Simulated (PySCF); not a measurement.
# C4H6F2O2: a tour of settings, part 2 of 2

PySCF 2.14.0. Atoms count from 0. The steps go on from the part before.

### 5 Spin-spin couplings: CAM-B3LYP/6-31++G**

Job settings and geometry (Å):

```
{"job": {"kind": "j", "xc": "CAM-B3LYP", "basis": "6-31++G**", "scf": {"aux": "def2-qzvpp-jkfit"}}, "charge": 0, "multiplicity": 1}
F      2.116584    -0.140792     0.657647
C      1.478239     0.158693    -0.544307
O      0.770239     1.305057    -0.391198
C     -0.333684     1.166264     0.504042
C     -1.225692     0.010529     0.057115
C     -0.336551    -1.219899    -0.098867
F     -1.018481    -2.222811    -0.707231
O      0.766539    -0.939749    -0.934933
H      2.266329     0.328901    -1.287581
H     -0.856495     2.121560     0.466699
H      0.042567     0.994281     1.520142
H     -2.015303    -0.181828     0.781076
H     -1.667789     0.231730    -0.916211
H      0.012821    -1.612411     0.871441
```

With the program's defaults for keys left out, this is: CAM-B3LYP/6-31++G** indirect spin-spin coupling, non-relativistic, gas phase.

Output:

```text
final grid: 122688 points
cycle   1  E = -505.8215970652  dE =  1.582e+00  |g| = 1.019e+00  |ddm| = 3.681e+00
cycle   2  E = -505.7619201591  dE =  5.968e-02  |g| = 1.236e+00  |ddm| = 1.836e+00
cycle   3  E = -506.0137796011  dE = -2.519e-01  |g| = 6.469e-02  |ddm| = 9.736e-01
cycle   4  E = -506.0143817534  dE = -6.022e-04  |g| = 3.704e-02  |ddm| = 8.406e-02
cycle   5  E = -506.0146200317  dE = -2.383e-04  |g| = 8.714e-03  |ddm| = 3.251e-02
cycle   6  E = -506.0146321848  dE = -1.215e-05  |g| = 3.001e-03  |ddm| = 1.019e-02
cycle   7  E = -506.0146341181  dE = -1.933e-06  |g| = 4.323e-04  |ddm| = 3.453e-03
cycle   8  E = -506.0146341552  dE = -3.708e-08  |g| = 2.971e-04  |ddm| = 8.772e-04
cycle   9  E = -506.0146341707  dE = -1.554e-08  |g| = 4.395e-05  |ddm| = 2.765e-04
cycle  10  E = -506.0146341712  dE = -4.259e-10  |g| = 1.503e-05  |ddm| = 8.223e-05
converged SCF energy = -506.0146341712

Indirect spin-spin couplings (Hz)
  i      j    bonds     total        FC       PSO       DSO        SD
  0 F    1 C    1   -220.380  -228.711    -4.530     1.323    11.537
  0 F    2 O    2    -11.601   -10.041     2.965    -0.023    -4.501
  0 F    3 C    3      5.858     6.288    -0.453     0.077    -0.054
  0 F    4 C    4      0.996     1.057     0.158    -0.107    -0.112
  0 F    5 C    3      4.057     4.942    -1.040     0.189    -0.034
  0 F    6 F    4      3.027     0.813     4.667    -1.008    -1.446
  0 F    7 O    2    -11.992    -9.927     2.598    -0.049    -4.614
  0 F    8 H    2     57.178    61.580    -0.764    -0.418    -3.220
  0 F    9 H    4     -1.191    -0.209     0.633    -1.439    -0.175
  0 F   10 H    4      0.935     0.895    -1.110     1.469    -0.318
  0 F   12 H    5      0.343     0.832     1.075    -1.428    -0.136
  0 F   13 H    4      0.544     0.530    -1.143     1.485    -0.328
  1 C    2 O    1     15.010    11.829     3.395    -0.214         -
  1 C    3 C    2     -3.476    -3.404    -0.113     0.040         -
  1 C    4 C    3      2.268     2.295    -0.069     0.042         -
  1 C    5 C    2     -2.273    -2.275    -0.077     0.079         -
  1 C    6 F    3     10.009     8.807     0.746    -0.335     0.790
  1 C    7 O    1     14.294    11.553     2.964    -0.223         -
  1 C    8 H    1    219.838   218.815    -0.626     1.648         -
  1 C    9 H    3      6.351     6.523     0.328    -0.501         -
  1 C   10 H    3      1.178     1.241    -0.152     0.089         -
  1 C   11 H    4     -0.355    -0.198     0.197    -0.355         -
  1 C   12 H    4     -0.246    -0.202     0.010    -0.054         -
  1 C   13 H    3      0.243     0.278    -0.120     0.086         -
  2 O    3 C    1     10.435    11.789    -1.189    -0.166         -
  2 O    4 C    2     -0.513    -0.473    -0.013    -0.026         -
  2 O    5 C    3     -1.963    -2.072     0.130    -0.020         -
  2 O    6 F    4     -0.578    -0.805     0.072     0.160    -0.004
  2 O    8 H    2    -16.365   -16.624     0.266    -0.008         -
  2 O    9 H    2     -9.385    -8.792    -0.560    -0.033         -
  2 O   10 H    2     -2.043    -1.617    -0.429     0.003         -
  2 O   11 H    3     -2.577    -2.759    -0.044     0.226         -
  2 O   12 H    3     -0.439    -0.302    -0.076    -0.062         -
  3 C    4 C    1     48.835    48.976    -0.418     0.278         -
  3 C    5 C    2     -1.017    -1.024    -0.097     0.104         -
  3 C    6 F    3      9.504     9.719    -0.128    -0.265     0.178
  3 C    7 O    3     -0.272    -0.345     0.080    -0.007         -
  3 C    8 H    3      5.645     5.874     0.365    -0.593         -
  3 C    9 H    1    166.536   165.599    -0.101     1.037         -
  3 C   10 H    1    162.068   161.040    -0.112     1.140         -
  3 C   11 H    2     -0.032    -0.151     0.114     0.005         -
  3 C   12 H    2     -4.350    -4.323    -0.069     0.042         -
  3 C   13 H    3      0.643     0.624    -0.113     0.133         -
  4 C    5 C    1     58.478    59.119    -0.982     0.342         -
  4 C    6 F    2     19.593    21.334    -2.443     0.069     0.633
  4 C    7 O    2     -0.672    -0.730     0.085    -0.027         -
  4 C    8 H    4     -0.781    -0.633     0.275    -0.423         -
  4 C    9 H    2     -2.429    -2.390     0.007    -0.046         -
  4 C   10 H    2     -0.612    -0.612    -0.027     0.027         -
  4 C   11 H    1    150.758   149.123     0.604     1.030         -
  4 C   12 H    1    157.170   155.581     0.487     1.102         -
  4 C   13 H    2      5.013     5.083    -0.115     0.045         -
  5 C    6 F    1   -178.458  -192.468     0.818     1.159    12.033
  5 C    7 O    1      8.046     7.512     0.745    -0.211         -
  5 C    8 H    3      5.473     5.644     0.336    -0.507         -
  5 C    9 H    3      8.242     8.297     0.259    -0.314         -
  5 C   10 H    3      1.839     1.682    -0.110     0.266         -
  5 C   11 H    2     -2.756    -2.730    -0.191     0.164         -
  5 C   12 H    2     -5.644    -5.719    -0.140     0.215         -
  5 C   13 H    1    187.887   187.030    -0.701     1.557         -
  6 F    7 O    2    -52.481   -45.647    -4.189    -0.089    -2.556
  6 F    9 H    4      3.748     4.151     0.816    -1.334     0.115
  6 F   10 H    4     -1.854    -1.177     0.312    -1.104     0.114
  6 F   11 H    3      0.102    -0.529     1.007    -0.169    -0.206
  6 F   12 H    3     10.577    11.146    -0.485     0.371    -0.455
  6 F   13 H    2     47.794    49.628     1.888    -0.491    -3.231
  7 O    8 H    2    -16.258   -16.467     0.253    -0.044         -
  7 O    9 H    4      0.209     0.083    -0.096     0.223         -
  7 O   10 H    4     -0.179    -0.123    -0.150     0.093         -
  7 O   11 H    3     -1.354    -1.579    -0.009     0.234         -
  7 O   12 H    3     -1.066    -1.002     0.005    -0.069         -
  7 O   13 H    2     -4.070    -4.089     0.054    -0.035         -
  8 H    9 H    4     -0.912    -0.321     1.459    -2.050         -
  8 H   10 H    4     -1.364    -0.667     1.407    -2.104         -
  8 H   11 H    5      0.656     1.311     1.407    -2.061         -
  8 H   13 H    4     -1.106    -0.470     1.372    -2.008         -
  9 H   10 H    2    -12.613   -12.183     1.450    -1.880         -
  9 H   11 H    3      1.264     1.404     0.376    -0.516         -
  9 H   12 H    3      5.176     5.124    -0.025     0.077         -
  9 H   13 H    4     -0.981    -0.514     1.055    -1.522         -
 10 H   11 H    3      2.383     2.263    -0.019     0.139         -
 10 H   12 H    3     11.312    12.149     1.655    -2.491         -
 10 H   13 H    4      0.406    -0.112    -1.125     1.643         -
 11 H   12 H    2    -13.732   -13.401     1.557    -1.888         -
 11 H   13 H    3      2.731     2.550    -0.130     0.312         -
 12 H   13 H    3      7.737     8.583     1.676    -2.522         -
```

It took 49 s on 1 thread of Arm Neoverse V2, shared host; peak memory 0.92 GiB.

The basis is not made for couplings: without tight functions at the nuclei these values are rough.

A choice of the couplings up to four bonds, sorted by the number of bonds; isotopes 13C, 19F, 1H, 17O:

| pair | bonds | J (Hz) | Fermi contact (Hz) | dihedral (°) |
| --- | --- | --- | --- | --- |
| F0–C1 | 1 | -220.4 | -228.7 | – |
| C1–H8 | 1 | 219.8 | 218.8 | – |
| C5–H13 | 1 | 187.9 | 187.0 | – |
| C5–F6 | 1 | -178.5 | -192.5 | – |
| C3–H9 | 1 | 166.5 | 165.6 | – |
| C3–H10 | 1 | 162.1 | 161.0 | – |
| C4–H12 | 1 | 157.2 | 155.6 | – |
| C4–H11 | 1 | 150.8 | 149.1 | – |
| C4–C5 | 1 | 58.5 | 59.1 | – |
| F0–H8 | 2 | 57.2 | 61.6 | – |
| F6–O7 | 2 | -52.5 | -45.6 | – |
| F6–H13 | 2 | 47.8 | 49.6 | – |
| C4–F6 | 2 | 19.6 | 21.3 | – |
| O2–H8 | 2 | -16.4 | -16.6 | – |
| O7–H8 | 2 | -16.3 | -16.5 | – |
| H11–H12 | 2 | -13.7 | -13.4 | – |
| H9–H10 | 2 | -12.6 | -12.2 | – |
| F0–O7 | 2 | -12.0 | -9.9 | – |
| H10–H12 | 3 | 11.3 | 12.1 | 175 |
| F6–H12 | 3 | 10.6 | 11.1 | -51 |
| C1–F6 | 3 | 10.0 | 8.8 | 173 |
| C3–F6 | 3 | 9.5 | 9.7 | -170 |
| C5–H9 | 3 | 8.2 | 8.3 | 170 |
| H12–H13 | 3 | 7.7 | 8.6 | -170 |
| C1–H9 | 3 | 6.4 | 6.5 | -175 |
| F0–C3 | 3 | 5.9 | 6.3 | -67 |
| C3–H8 | 3 | 5.6 | 5.9 | 177 |
| F6–H9 | 4 | 3.7 | 4.2 | – |
| F0–F6 | 4 | 3.0 | 0.8 | – |
| F6–H10 | 4 | -1.9 | -1.2 | – |
| H8–H10 | 4 | -1.4 | -0.7 | – |
| F0–H9 | 4 | -1.2 | -0.2 | – |
| H8–H13 | 4 | -1.1 | -0.5 | – |

The spin-dipole term was solved for some atoms only; pairs without it lack that part.

The response was solved for the nuclei of C, F, H alone, so couplings that need other nuclei can be missing.

Quadrupole couplings from the field gradients of the same density:

| atom | isotope | eQq/h (MHz) | η |
| --- | --- | --- | --- |
| O7 | 17O | 10.3 | 0.94 |
| O2 | 17O | -10.2 | 0.98 |

Joined with the shifts from before (PBE0/pcSseg-1, unscaled), the couplings predict the line list below for 400 MHz.

1H NMR δ 6.27 (dt, J = 57.2, 1.2 Hz, 1H), 6.23 (m, 1H), 4.47 (m, 1H), 4.07 (m, 1H), 2.23 (m, 1H), 1.71 (dtd, J = 13.7, 2.6, 1.3 Hz, 1H).

### 6 Shielding tensors: PBE0/def2-SVP

The job, as its differences from that of step 5:

```diff
@@ -1,2 +1,2 @@
-{"job": {"kind": "j", "xc": "CAM-B3LYP", "basis": "6-31++G**", "scf": {"aux": "def2-qzvpp-jkfit"}}, "charge": 0, "multiplicity": 1}
+{"job": {"kind": "nmr", "xc": "PBE0", "basis": "def2-SVP", "pop": true, "gauge": [0, 0, 0], "scf": {"max_cycle": 67}}, "charge": 0, "multiplicity": 1}
 F      2.116584    -0.140792     0.657647
```

With the program's defaults for keys left out, this is: common gauge origin PBE0/def2-SVP NMR shielding, non-relativistic, gas phase.

Output:

```text
final grid: 122688 points
cycle   1  E = -505.0874588931  dE =  1.340e+00  |g| = 9.913e-01  |ddm| = 3.895e+00
cycle   2  E = -504.9470018365  dE =  1.405e-01  |g| = 1.354e+00  |ddm| = 1.935e+00
cycle   3  E = -505.2596257110  dE = -3.126e-01  |g| = 7.152e-02  |ddm| = 1.191e+00
cycle   4  E = -505.2603803728  dE = -7.547e-04  |g| = 3.897e-02  |ddm| = 9.066e-02
cycle   5  E = -505.2606794233  dE = -2.991e-04  |g| = 7.076e-03  |ddm| = 4.074e-02
cycle   6  E = -505.2606862956  dE = -6.872e-06  |g| = 3.000e-03  |ddm| = 8.161e-03
cycle   7  E = -505.2606880791  dE = -1.784e-06  |g| = 3.716e-04  |ddm| = 2.696e-03
cycle   8  E = -505.2606880989  dE = -1.976e-08  |g| = 2.038e-04  |ddm| = 4.799e-04
cycle   9  E = -505.2606881061  dE = -7.187e-09  |g| = 4.036e-05  |ddm| = 1.887e-04
cycle  10  E = -505.2606881064  dE = -3.047e-10  |g| = 6.802e-06  |ddm| = 4.331e-05
converged SCF energy = -505.2606881064

GIAO shielding tensors (ppm)
atom      isotropic    diamagn.    paramagn.     s11        s22        s33       span
  0 F      328.427     524.931    -196.505    249.998    360.003    375.279    125.281
  1 C      125.971     454.158    -328.187    108.699    122.580    146.633     37.934
  2 O      305.973     526.489    -220.516    254.606    317.937    345.377     90.771
  3 C      186.850     428.297    -241.446    160.377    170.883    229.291     68.914
  4 C      223.685     437.348    -213.664    209.348    222.792    238.914     29.566
  5 C      168.320     511.226    -342.906    159.008    168.477    177.475     18.467
  6 F      367.575     479.728    -112.153    310.424    376.014    416.286    105.862
  7 O      271.177     548.335    -277.157    234.430    256.878    322.224     87.794
  8 H       17.440     -14.457      31.897    -11.799     -8.801     72.920     84.718
  9 H       27.994      18.392       9.602      8.941     18.512     56.530     47.589
 10 H       55.265     107.716     -52.450     37.743     45.842     82.211     44.468
 11 H       39.533      46.852      -7.319     17.545     33.889     67.165     49.620
 12 H       52.309      89.489     -37.180     33.067     42.949     80.911     47.844
 13 H       62.820     125.011     -62.191     30.144     58.671     99.644     69.501
```

Run time: 11 s. Hardware: 1 thread of Arm Neoverse V2, shared host; peak memory 0.75 GiB.

The run ended normally, but its values are not to be used for the molecule: a common gauge origin replaces GIAOs, so the shieldings depend on where the origin lies. Its shieldings differ from those of step 2 (PBE0/pcSseg-1) by up to 90 ppm (C5).

### 7 What came out

What follows sums up all 2 parts.

| quantity | value |
| --- | --- |
| 13C shifts against TMS (PBE0/pcSseg-1) | 118.8, 108.3, 61.0, 34.7 ppm |
| 1H shifts against TMS (PBE0/pcSseg-1) | 6.27, 6.23, 4.47, 4.07, 2.23, 1.71 ppm |
| 19F shifts against CFCl3 (PBE0/pcSseg-1) | -117.0, -160.8 ppm |
| 17O shifts against H2O (PBE0/pcSseg-1) | 143.8, 93.8 ppm |
| lowest singlet (PBE0/def2-SVPD) | 8.01 eV (155 nm), f = 0.000 |
| brightest single state of those computed | state 6, 9.17 eV, f = 0.045 |
| lowest triplet | 7.91 eV |
| largest coupling of the table (CAM-B3LYP/6-31++G**) | 1J(F,C) F0–C1, -220.4 Hz |
| property runs in this session | 5, of which 0 failed and 2 gave unsound results |

What this shows: Single values in the summary come from the first sound run of each kind (PBE0/pcSseg-1; PBE0/def2-SVPD; CAM-B3LYP/6-31++G**), which need not be the best level. H8 (hydrogen on an sp3 carbon bearing two oxygens bonded to F) lies farthest downfield among hydrogen, at 6.27 ppm; its carbon carries F and O, which withdraws density. At PBE0/pcSseg-1: Shielding is most anisotropic at F0 (span 198 ppm, paramagnetic term -188 ppm). The lowest singlet, at 8.01 eV, is HOMO→LUMO 0.97 and is dark; of the 6 states computed, the strongest absorption comes from state 6 at 9.17 eV (the last computed, so partners may be missing). The lowest triplet lies 0.10 eV below the lowest singlet (triplets in Tamm-Dancoff, singlets in full TDDFT). At PBE0/def2-SVPD, states above −ε(HOMO) (8.61 eV) lie where TDDFT describes them poorly and they hang on the basis; the brightest is among them. Of the pairs tabulated at CAM-B3LYP/6-31++G**, F0–C1 couples most strongly (-220.4 Hz; Fermi contact -228.7 Hz). Couplings across rotatable bonds belong to this one conformer; where others are populated, the observed values are averages. Density functionals describe couplings to fluorine poorly, F–F couplings above all, so those rows are rough. Couplings from bases without tight functions are rough.
